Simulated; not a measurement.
# 4 H2O + 1 Na + 1 Cl in a periodic box: molecular dynamics, part 3 of 3

Purpose: to see how the packed molecules move, order and perhaps react. The start is relaxed first. Runs: 300 steps of 0.5 fs under a Langevin thermostat at 400 K; 400 steps of 0.5 fs at constant energy, with velocities drawn for 400 K. The molecules were packed at random to 1.321 g/cm³.

DFT PBE+D3(BJ), plane waves, PAW, scalar-relativistic, no spin polarisation.

## Step 11: Positions and forces

Positions (Å) and forces (eV/Å):

```xyz
14
Lattice="5.474 0.000 0.000 0.000 5.474 0.000 0.000 0.000 5.474" Properties=species:S:1:pos:R:3:forces:R:3 pbc="T T T" time_fs=28.5 T=498 dE=-0.1654
O     1.904    1.911    2.826   -0.807   -1.074    2.064
H     2.263    2.558    2.227    0.306    1.367   -0.624
H     1.489    2.393    3.619    0.519   -0.726   -1.436
O     3.072    3.936    1.486    1.949   -1.237    0.262
H     2.461    4.431    0.946   -0.852    0.765   -1.299
H     3.806    3.558    0.878   -0.852    0.414    0.525
O     1.631    0.162   -0.129   -1.032   -2.142   -0.412
H     1.256    0.829    0.450   -0.223    0.982    0.320
H     0.828   -0.464   -0.292    1.451    0.843    0.073
O     0.262    4.239    2.962   -0.464    0.991   -0.939
H    -0.066    4.170    2.026    0.322   -0.271    0.962
H    -0.246    3.621    3.552    0.342    0.011   -0.374
Na    2.966   -0.039    3.213   -0.188    0.104    0.322
Cl    0.012    2.780   -0.145   -0.472   -0.028    0.557
14
Lattice="5.474 0.000 0.000 0.000 5.474 0.000 0.000 0.000 5.474" Properties=species:S:1:pos:R:3:forces:R:3 pbc="T T T" time_fs=57.0 T=460 dE=-0.0996
O     1.780    1.931    2.724   -1.445   -2.038    1.851
H     1.892    2.838    2.465    0.694    1.017   -0.605
H     1.027    1.942    3.397    1.014   -0.046   -0.877
O     3.091    3.755    1.551    0.779   -0.645    0.787
H     2.699    4.342    0.899   -0.188    0.431   -0.992
H     3.767    3.137    1.140   -0.616    0.996   -0.006
O     1.678    0.003    0.003   -1.616   -1.388   -0.938
H     1.309    0.907   -0.065   -0.026    0.182    0.361
H     0.862   -0.629   -0.224    1.882    1.200    0.611
O     0.303    4.534    2.888    0.553    0.169   -1.815
H     0.506    4.114    1.975   -0.758    0.600    1.865
H     0.249    3.844    3.590   -0.164   -0.337   -0.261
Na    3.036   -0.106    3.278   -0.134    0.141   -0.062
Cl   -0.040    2.851   -0.191    0.024   -0.280    0.081
14
Lattice="5.474 0.000 0.000 0.000 5.474 0.000 0.000 0.000 5.474" Properties=species:S:1:pos:R:3:forces:R:3 pbc="T T T" time_fs=85.5 T=369 dE=0.0537
O     1.712    1.566    2.747   -0.040    1.306    0.592
H     2.234    2.208    2.229    0.099    0.587   -0.101
H     1.233    2.149    3.417    0.380   -0.919   -0.707
O     3.138    3.756    1.576    0.604    0.351   -0.787
H     2.588    4.342    0.978   -0.437    0.117    0.496
H     3.878    3.683    0.896    0.035   -0.844    0.751
O     1.786   -0.136    0.016   -0.176   -1.926   -1.029
H     1.524    0.558    0.632   -0.790    0.053    0.336
H     1.145   -0.983   -0.033    0.378    1.812    0.395
O     0.327    4.973    2.734   -1.736   -1.958   -1.441
H    -0.129    4.387    2.006    1.182    1.193    1.571
H     0.100    4.458    3.538    0.150   -0.237    0.104
Na    3.038   -0.111    3.345   -0.074   -0.112    0.162
Cl   -0.099    2.875   -0.206    0.425    0.577   -0.341
14
Lattice="5.474 0.000 0.000 0.000 5.474 0.000 0.000 0.000 5.474" Properties=species:S:1:pos:R:3:forces:R:3 pbc="T T T" time_fs=114.5 T=510 dE=-0.1830
O     1.886    1.563    2.665    0.113   -0.845   -0.073
H     2.103    2.513    2.618   -0.476    0.071   -0.028
H     1.018    1.296    3.043    0.347    0.821   -0.277
O     3.238    3.733    1.716   -0.349    0.282    0.402
H     2.804    4.271    0.976    0.273   -0.778    0.169
H     3.854    3.045    1.369   -0.278    0.621   -0.581
O     1.787   -0.277    0.001    1.257    0.678   -0.217
H     1.492    0.459    0.539    0.259    1.188    0.544
H     0.999   -0.823    0.026   -1.117   -1.661   -0.376
O     0.080    5.052    2.698   -1.058   -0.929   -1.901
H    -0.357    4.658    1.824    1.080    0.724    2.364
H     0.122    4.288    3.319   -0.196   -0.123    0.051
Na    3.051   -0.155    3.462    0.267   -0.121    0.142
Cl   -0.105    2.974   -0.286   -0.121    0.073   -0.221
14
Lattice="5.474 0.000 0.000 0.000 5.474 0.000 0.000 0.000 5.474" Properties=species:S:1:pos:R:3:forces:R:3 pbc="T T T" time_fs=143.0 T=310 dE=0.1531
O     2.029    1.607    2.586    1.442   -0.451    0.280
H     2.457    2.224    1.947    0.187    0.390    0.706
H     1.176    1.503    2.221   -2.040   -0.544   -0.301
O     3.254    3.693    1.863   -1.606    1.196   -2.146
H     2.631    4.322    1.295    0.708   -1.044    0.788
H     3.807    3.386    1.106    0.522   -0.144   -0.064
O     1.831   -0.345   -0.018   -0.208   -1.425   -0.726
H     1.483    0.503    0.217   -0.535    1.207    0.273
H     1.024   -0.908   -0.385    0.923    0.378    1.057
O    -0.203    4.971    2.806    0.464   -0.480   -1.884
H    -0.413    4.488    1.919    0.517    1.087    2.039
H     0.031    4.227    3.414   -0.226   -0.031   -0.098
Na    3.126   -0.220    3.620    0.131    0.180   -0.193
Cl   -0.123    3.080   -0.404   -0.279   -0.320    0.269
14
Lattice="5.474 0.000 0.000 0.000 5.474 0.000 0.000 0.000 5.474" Properties=species:S:1:pos:R:3:forces:R:3 pbc="T T T" time_fs=171.5 T=552 dE=-0.2556
O     2.096    1.371    2.556    1.820    0.242   -0.135
H     2.312    2.328    2.624   -0.304   -0.244   -0.445
H     1.202    1.200    2.792   -1.718   -0.111    0.438
O     3.124    3.696    1.596    0.523   -0.093    0.719
H     2.768    4.463    1.077   -0.036   -0.202   -0.003
H     3.827    3.302    1.020   -0.222    0.095    0.027
O     1.870   -0.308    0.004    1.671    0.364   -0.501
H     1.515    0.562    0.129   -0.772    1.025    0.441
H     1.204   -0.994    0.094   -1.453   -0.771   -0.176
O    -0.139    5.087    2.937   -0.061   -0.498   -0.822
H    -0.417    4.671    2.081    0.164    0.440    0.466
H    -0.190    4.287    3.549    0.488    0.276    0.051
Na    3.216   -0.220    3.717   -0.025   -0.043   -0.319
Cl   -0.200    3.114   -0.448   -0.075   -0.480    0.259
14
Lattice="5.474 0.000 0.000 0.000 5.474 0.000 0.000 0.000 5.474" Properties=species:S:1:pos:R:3:forces:R:3 pbc="T T T" time_fs=200.0 T=491 dE=-0.1551
O     2.091    1.139    2.589    2.090    0.341   -0.643
H     2.217    1.960    2.094   -0.089    0.625    0.132
H     1.182    0.905    2.758   -1.444   -0.001    0.241
O     3.087    3.670    1.548    0.874   -0.808    1.996
H     2.389    3.903    0.952   -0.615    0.394   -1.273
H     3.805    3.229    1.034   -0.076    0.247   -0.452
O     1.713   -0.059   -0.029   -0.985   -1.232   -0.802
H     1.868    0.243    0.870    0.106    0.573    0.871
H     0.925   -0.701    0.012    0.684    0.567   -0.153
O     0.052    5.258    2.967   -0.505    0.274   -0.013
H    -0.224    4.913    2.108   -0.059   -0.495   -0.242
H     0.262    4.502    3.561   -0.233   -0.528    0.045
Na    3.331   -0.240    3.731    0.008   -0.247    0.282
Cl   -0.276    3.079   -0.449    0.243    0.290    0.014
```

Reading of run 2. The temperature starts at 400 K and averages 462 K in the second half, where it ranges from 240 to 627 K; the start was no minimum (force components up to 3.2 eV/Å), and the potential energy that it sheds (7 meV/atom) turns into motion. The total energy strays from its start by at most 0.24 meV/atom, 0.4 % of the mean kinetic energy, so a step of 0.5 fs is short enough over this time. Over the second half H atoms stand 0.8 Å (root mean square) from where they began, and the farthest move is 1.5 Å.

## Step 12: Results

This closing draws on all 3 parts.

| quantity | value |
| --- | --- |
| relaxation of the start | 10 moves, 5.597 eV lower |
| run 1: length | 300 steps of 0.5 fs |
| run 1: temperature, first and last step | 371 and 498 K |
| run 1: temperature, second half | mean 500 K, from 342 to 688 K |
| run 1: potential energy, second half | +43 meV/atom from this run's first step |
| run 1: mean square displacement, second half | H 0.646, O 0.118, Na 0.085, Cl 0.052 Å² |
| run 2: length | 400 steps of 0.5 fs |
| run 2: temperature, first and last step | 400 and 491 K |
| run 2: temperature, second half | mean 462 K, from 240 to 627 K |
| run 2: potential energy, second half | -7 meV/atom from this run's first step |
| run 2: largest change of the total energy | 0.24 meV/atom |
| run 2: mean square displacement, second half | H 0.698, O 0.398, Cl 0.339, Na 0.274 Å² |

What this shows: Mean temperatures of the second halves: 500 K, 462 K. In the last run: over the second half H atoms stand 0.8 Å (root mean square) from where they began, and the farthest move is 1.5 Å. A run of 200 fs with 14 atoms shows the motion but fixes no equilibrium value. The nuclei move classically, without zero-point motion, which matters most for hydrogen. The settings are cheap ones for dynamics (low accuracy level or one k-point).

Wall time of the runs with 14 atoms in the input: PBE-D3(BJ) relaxation, 15 s; PBE-D3(BJ) dynamics run (2 runs), 3.8 to 4.3 min each. They ran on one thread of Arm Neoverse V1. Launch command: `dft run input.yaml --threads 1 --pin off --max-ram 3072MiB --backend cpu --events-out ev --progress --plain --runs-dir out`. This isn't a like-for-like benchmark. The hosts were shared with other jobs. The program was a development build.
